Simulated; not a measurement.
**WCl3F: a trial structure relaxed**

Where does this trial cell of WCl3F go when cell and atoms are let free?

Program: an electronic-structure code. Level of theory: DFT PBE, scalar-relativistic, plane waves, PAW. These are calculated values, not measurements.

1 further run of the same task is left out (set aside as unsound or not needed).

## 1. The starting structure

Symmetry: Cmmm, No. 65, orthorhombic system. Conventional cell: a = 6.204 Å, b = 6.873 Å, c = 4.370 Å, α = 90.00°, β = 90.00°, γ = 90.00°. W (site symmetry mmm) is surrounded by 12 Cl at 3.10 to 3.44 Å. Cl (site symmetry mmm) has 2 F at 2.18 Å and 2 W at 3.10 Å as nearest neighbours. Cl (site symmetry 2/m) is surrounded by 2 F at 2.31 Å and 6 Cl at 3.10 to 3.18 Å and 4 W at 3.18 Å. Around F (site symmetry mmm) lie 6 Cl at 2.18 to 2.31 Å.

Structure file:

```cif
data_structure
_symmetry_space_group_name_H-M 'P 1'
_symmetry_Int_Tables_number 1
_cell_length_a 4.6296
_cell_length_b 4.6296
_cell_length_c 4.3700
_cell_angle_alpha 90.000
_cell_angle_beta 90.000
_cell_angle_gamma 95.857
_cell_volume 93.18
loop_
_atom_site_label
_atom_site_type_symbol
_atom_site_fract_x
_atom_site_fract_y
_atom_site_fract_z
_atom_site_occupancy
W1 W 0.50000 0.50000 0.50000 1
Cl1 Cl 0.00000 0.00000 0.50000 1
Cl2 Cl 0.00000 0.50000 0.00000 1
Cl3 Cl 0.50000 0.00000 0.00000 1
F1 F 0.00000 0.00000 0.00000 1
```

Recipe of the guess: species swapped into a database cell of NaIO3 (Cmmm, No. 65), with F on the Na sites, W on the I sites and Cl on the O sites. The dimensions are guesses.

## 2. The guess as it stands, on a coarse mesh

input.yaml reads:

```yaml
crystal:
  lattice:
    - [3.1021334, -3.43662424, 0.0]
    - [3.1021334, 3.43662424, 0.0]
    - [0.0, 0.0, 4.36996204]
  atoms:
    - { symbol: W, position: [0.5, 0.5, 0.5] }
    - { symbol: Cl, position: [0.0, 0.0, 0.5] }
    - { symbol: Cl, position: [0.0, 0.5, 0.0] }
    - { symbol: Cl, position: [0.5, 0.0, 0.0] }
    - { symbol: F, position: [0.0, 0.0, 0.0] }
basis:
  ecutwfc: 420
kpoints:
  mp_grid: { grid: [4, 4, 4] }
hamiltonian:
  xc: pbe
scf:
  occupations: { method: gaussian, width: 0.1 }
  lower_state_search: "off"
output:
  forces: true
  stress: true
  eigenvalues: true
```

On the command line:

```
dft run input.yaml --threads 1 --pin off --max-ram 2560MiB --backend cpu --events-out ev --progress --plain --runs-dir out
```

Standard output:

```text
Warning: RAYON_NUM_THREADS=1 ignored (pool sized by the plan → 1); use --threads N
Engine: dft, x86_64-unknown-linux-gnu
Pseudopotentials: kind: paw
Pseudopotential: W, paw, valence charge 14, recommended cutoff 420 eV (normal), W.paw
Pseudopotential: Cl, paw, valence charge 7, recommended cutoff 420 eV (normal), Cl.paw
Pseudopotential: F, paw, valence charge 7, recommended cutoff 420 eV (normal), F.paw
Functional definition: PBE
  parameter kappa = 0.804
  parameter beta = 0.06672455060314922
  exchange = pbe_x(kappa = kappa, mu = beta*pi^2/3)
  correlation = pbe_c(beta = beta)
Crystal: 5 atoms, lattice volume = 93.175 Å³
Basis set: ecut = 420 eV, 1847 PW (Γ), exchange–correlation on 64×64×60 points (8 copies of the dense FFT grid, shifted against one another)
Bands: 26, of which v1, the nominal top of the filled ones, is band 21 counted from 1 (20 counted from 0)
Symmetry: 8 space group operations
Space group: Cmmm (ITA 65), of the structure as read, at distance tolerance 4.5e-5 Å
k-points: 21 of 64
Non-local potential: W, projectors of the file, l = 0: 3, l = 1: 2, l = 2: 2, l = 3: 1
Non-local potential: Cl, projectors of the file, l = 0: 2, l = 1: 2, l = 2: 2
Non-local potential: F, projectors of the file, l = 0: 2, l = 1: 2, l = 2: 1
PAW form: soft (Blöchl's): semilocal exchange-correlation on the pseudo side does not see the compensation charge
PAW one-centre angular grid: W, 590 points (default); XC on 64 Gauss nodes
PAW one-centre angular grid: Cl, 110 points (default); XC on 64 Gauss nodes
PAW one-centre angular grid: F, 110 points (default); XC on 64 Gauss nodes
Initial density: superposition of atomic densities (neutral atoms: chi_scale 0, normalization atom), corrected by the library's trained network
Initial wavefunctions: pseudopotential atomic-orbital guess
Functional: x = pbe(κ = 0.804, μ = 0.2195149727645171), c = pbe(β = 0.06672455060314922)
SCF iter   1: F=—  HF=-14421.793888 eV  |F-HF|=—  |Δ(HF+E_count)|=         —  Δρ=2.27e-2  dr2=5.95e-1  ethr=1.77e-3  ⟨swp⟩=6.3  Hψ=5403  notcnv=0  defer=7
automatic band count: the SCF goes on with 31 bands, as 26 were too few: the levels above may hold too much charge
preconditioner: auto → Kerker (q_TF=auto, 2.389 Å⁻¹)  [metal: Δε(μ)=0.017 eV  Ē_g=9.557 eV  σ=0.100 eV  W_gap=0.10  n_scr=22 (ndim 8)  ℏωp=21.8 eV  f_vac=0.000  D(μ)=9.03/eV (n_scr^D=112)]
SCF iter   2: F=—  HF=-14421.752202 eV  |F-HF|=—  |Δ(HF+E_count)|=   4.17e-2  Δρ=1.22e-2  dr2=2.02e-1  ethr=1.42e-3  ⟨swp⟩=1.6  Hψ=838  notcnv=0  defer=10
SCF iter   3: F=—  HF=-14421.735484 eV  |F-HF|=—  |Δ(HF+E_count)|=   1.67e-2  Δρ=4.22e-3  dr2=1.25e-2  ethr=4.82e-4  ⟨swp⟩=1.3  Hψ=608  notcnv=0  defer=13
SCF iter   4: F=—  HF=-14421.733997 eV  |F-HF|=—  |Δ(HF+E_count)|=   1.49e-3  Δρ=1.31e-3  dr2=1.22e-3  ethr=2.98e-5  ⟨swp⟩=1.0  Hψ=620  notcnv=0  defer=14
SCF iter   5: F=—  HF=-14421.734014 eV  |F-HF|=—  |Δ(HF+E_count)|=   1.70e-5  Δρ=7.27e-4  dr2=6.70e-4  ethr=2.90e-6  ⟨swp⟩=1.0  Hψ=616  notcnv=0  defer=14
SCF iter   6: F=—  HF=-14421.733985 eV  |F-HF|=—  |Δ(HF+E_count)|=   2.89e-5  Δρ=1.40e-4  dr2=1.83e-5  ethr=1.60e-6  ⟨swp⟩=1.0  Hψ=601  notcnv=0  defer=14
SCF iter   7: F=—  HF=-14421.734067 eV  |F-HF|=—  |Δ(HF+E_count)|=   8.21e-5  Δρ=4.95e-5  dr2=1.54e-6  ethr=4.36e-8  ⟨swp⟩=2.0  Hψ=948  notcnv=0  defer=14
SCF iter   8: F=—  HF=-14421.734067 eV  |F-HF|=—  |Δ(HF+E_count)|=   4.50e-7  Δρ=9.99e-6  dr2=1.20e-7  ethr=3.67e-9  ⟨swp⟩=2.4  Hψ=946  notcnv=0  defer=14
SCF iter   9: F=-14421.734067 eV  HF=-14421.734067 eV  |F-HF|=6.15e-8  |Δ(HF+E_count)|=   6.32e-8  Δρ=7.18e-6  dr2=7.51e-8  ethr=2.38e-10  ⟨swp⟩=8.9  Hψ=2662  notcnv=0
SCF 1 converged in 9 iterations: F = -14421.734067 eV  dr2 = 7.51e-8
SCF converged after 9 iterations
Free energy (F): -14421.734067 eV
Harris-Foulkes:  -14421.734067 eV  (|F-HF|=6.15e-8)
Internal energy: -14421.683399 eV  (E = F + TS)
E sigma→0 (E₀):  -14421.708733 eV
Entropy (-TS):   -0.050669 eV (-10.134 meV/atom)
Fermi energy:    7.734384 eV
--- Per-component energies (eV) ---
  E_band       = -283.567075
  E_kinetic    = 1127.527430
  E_local      = -2182.901453  (includes V_loc(G=0)·N_el)
  E_nonlocal   = 164.724763
  E_hartree    = 740.637788
  E_xc         = -657.962822
  E_vxc        = -693.900080  (∫ρ·V_xc dr)
  E_paw        = -10739.463803  (= ΣΔE_a)
  E_vpaw       = -180.295475  (= ΣTr[D̂ρ^β])
  E_aug_tail   = 0.002224  (compensation charges beyond the density's cutoff)
  E_ewald      = -2874.247524
  E_smearing   = -0.050669  (= −TS)
  E_closure    = 0.000000  (closes the sum)
  Σ components = -14421.734067   (vs F -14421.734067, Δ=0.00e0)
--- Forces (eV/Å), atoms counted from 1 ---
  atom   1  W      0.00000000     0.00000000     0.00000000
  atom   2  Cl     0.00000000     0.00000000     0.00000000
  atom   3  Cl    -0.00000000    -0.00000000     0.00000000
  atom   4  Cl     0.00000000     0.00000000     0.00000000
  atom   5  F      0.00000000     0.00000000     0.00000000
  max |Σ_I F_I| component: 2.60e-29 eV/Å
--- Stress (GPa, compression-positive) ---
       -2.495725       0.000000       0.000000
        0.000000       1.109565       0.000000
        0.000000       0.000000      -1.045503
  P = ⅓ Tr σ = -0.8106 GPa (-8.106 kbar)
--- Band table (eV; the first three rows and the last of 21) ---
  k-point 0: bands = ["-67.3496", "-31.5349", "-31.4877", "-31.4699", "-15.4800", "-7.9252", "-7.0843", "-6.9651", "0.4637", "0.7378", "0.9646", "4.0254", "4.4625", "4.7278", "4.8356", "5.0943", "5.1520", "6.7141", "6.9893", "7.0362", "7.2751", "7.3027", "7.3286", "7.8956", "8.0086", "8.8774", "15.8517", "16.0445", "16.0769", "16.4664", "16.5091"]
  k-point 1: bands = ["-67.3496", "-31.5348", "-31.4894", "-31.4697", "-15.4434", "-7.8771", "-7.2960", "-7.0588", "0.8575", "1.0998", "1.5281", "3.6719", "3.8121", "4.1604", "4.3622", "4.7334", "4.8394", "7.1698", "7.3349", "7.4967", "7.8178", "7.8432", "7.8576", "8.0004", "8.1778", "8.3557", "13.8126", "14.7297", "15.7386", "16.1001", "16.7749"]
  k-point 2: bands = ["-67.3496", "-31.5346", "-31.4912", "-31.4696", "-15.4060", "-7.7978", "-7.6226", "-7.0329", "0.9922", "1.2593", "2.7121", "3.6431", "3.7010", "3.8505", "3.9720", "4.3829", "4.6562", "5.3754", "7.3857", "7.6888", "7.8483", "7.9131", "8.4261", "8.7081", "8.7365", "10.2088", "11.2899", "13.6206", "14.8706", "15.9291", "18.1543"]
  k-point 20: bands = ["-67.3496", "-31.5358", "-31.4908", "-31.4711", "-15.3344", "-7.8007", "-7.7138", "-7.4515", "2.3087", "2.3824", "2.4460", "3.6969", "3.6992", "3.7523", "3.7959", "5.5445", "5.9523", "6.1537", "6.1567", "6.2772", "7.0644", "7.4447", "7.4684", "7.5599", "7.6193", "7.8210", "15.6359", "15.6598", "16.5550", "17.5211", "17.8476"]
```

Run time: 5.9 s. Hardware: 1 thread of Intel Xeon Platinum 8259CL at 2.50GHz (Skylake/Cascade Lake), shared host; peak memory 0.4 GiB.

From the probe: pressure -0.8 GPa, largest force 0.00 eV/Å, gap on this mesh none (metal). The coarse relaxation is skipped.

[end of part 1 of 2]
